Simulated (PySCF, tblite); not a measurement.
**C5H9BrSi2: geometry, infrared bands and NMR shifts**

What infrared bands and NMR shifts should C5H9BrSi2 (`C#C[SiH2][Si@H]1C[C@@H](Br)C1`) show?

Computed with tblite 0.8.0 and PySCF 2.14.0, with density-fitted response routines of our own, on a single molecule in the gas phase. Atoms are numbered from 0 throughout.

## 1. The starting structure

17 atoms, charge 0, multiplicity 1; geometry from: force field or distance geometry start.

Bonds of the start (Å): C0–C1 1.20, C1–Si2 1.87, Si2–Si3 2.27, Si3–C4 1.89, C4–C5 1.58, C5–Br6 1.95, C5–C7 1.57, C7–Si3 1.88, C0–H8 1.06, Si2–H9 1.48, Si2–H10 1.48, Si3–H11 1.50, C4–H12 1.09, C4–H13 1.08, C5–H14 1.10, C7–H15 1.08, C7–H16 1.10.

## 2. Relaxing the molecule with GFN2-xTB

What the job is given:

```
{"job": {"kind": "relax", "xc": "GFN2-xTB", "basis": "xTB"}, "charge": 0, "multiplicity": 1}
C      3.180800     0.804800    -0.868000
C      2.537500    -0.143500    -0.513300
Si     1.566700    -1.635700     0.066400
Si    -0.571200    -1.018500     0.519300
C     -0.754100     0.593200     1.487200
C     -1.931800     0.963400     0.502300
Br    -2.104000     2.880700     0.169100
C     -1.351000     0.162500    -0.711400
H      3.737500     1.652200    -1.189000
H      1.563400    -2.675200    -0.993400
H      2.189100    -2.224000     1.269800
H     -1.516600    -2.082200     0.998600
H      0.125100     1.239000     1.419700
H     -1.037300     0.492000     2.526200
H     -2.903000     0.589200     0.851000
H     -0.625100     0.694200    -1.313100
H     -2.113100    -0.280100    -1.365600
```

Started as:

```
> OMP_NUM_THREADS=1 python probes_run.py task.json out
```

One launch serves the whole session: the jobs run in the order shown.

**Question.** This job is followed by: GFN2-xTB harmonic vibrations, gas phase; GIAO PBE0/pcSseg-1 NMR shielding, non-relativistic, gas phase. Predict these results of the whole session: strongest single infrared mode (GFN2-xTB); zero-point energy (GFN2-xTB); 13C shifts against TMS (PBE0/pcSseg-1, means over atoms taken as alike); 1H shifts against TMS (PBE0/pcSseg-1, means over atoms taken as alike); 29Si shifts against TMS (PBE0/pcSseg-1); 79Br shifts against HBr (PBE0/pcSseg-1); surface potential, least and greatest.

**Answer**, as computed:

```
                                                               quantity                                   value
                              strongest single infrared mode (GFN2-xTB)                   2207 cm⁻¹, 417 km/mol
                                           zero-point energy (GFN2-xTB)                           72.2 kcal/mol
13C shifts against TMS (PBE0/pcSseg-1, means over atoms taken as alike)             108.1, 81.2, 62.2, 29.3 ppm
 1H shifts against TMS (PBE0/pcSseg-1, means over atoms taken as alike)  4.92, 4.60, 4.35, 2.40, 2.26, 2.13 ppm
                                29Si shifts against TMS (PBE0/pcSseg-1)                        -55.4, -99.1 ppm
                                79Br shifts against HBr (PBE0/pcSseg-1)                                 730 ppm
                                  surface potential, least and greatest                      -0.85 V and 1.51 V
```

What this shows: Over 56 steps the energy fell by 0.325 eV; of the close pairs, C4–C5 changed most, 1.579 to 1.522 Å. The lowest mode is slightly imaginary (5i cm⁻¹), a soft motion within the noise of the Hessian, so the minimum is not strictly shown. The strongest single mode, at 2207 cm⁻¹, moves mainly H10 and H9. Unscaled tight-binding wavenumbers are off by several per cent, some by more. Its intensities can rank the bands wrongly. C5 stands next to heavy halogen, whose spin-orbit shielding this run leaves out, so the computed shift lies too far downfield, most of all for carbon beside Br or I. H14 (hydrogen on an sp3 CH bonded to Br) lies farthest downfield among hydrogen, at 4.92 ppm; its carbon carries Br, which withdraws density. At PBE0/pcSseg-1: The widest tensor belongs to Br6: span 1760 ppm, with a paramagnetic part of -1231 ppm. At PBE0/pcSseg-1, counted by nearest atom on the grid, the HOMO lies on Br6 69 %, the LUMO on Si3 22 %; Si2 13 %. Spin-orbit coupling is left out, which matters for shieldings and couplings at and beside the heavy atoms.

Wall times with 17 atoms in the input: PBE0/pcSseg-1 NMR shielding in PySCF, 92 s, on one thread of Arm Neoverse N1. The hosts were shared, so the times are rough.
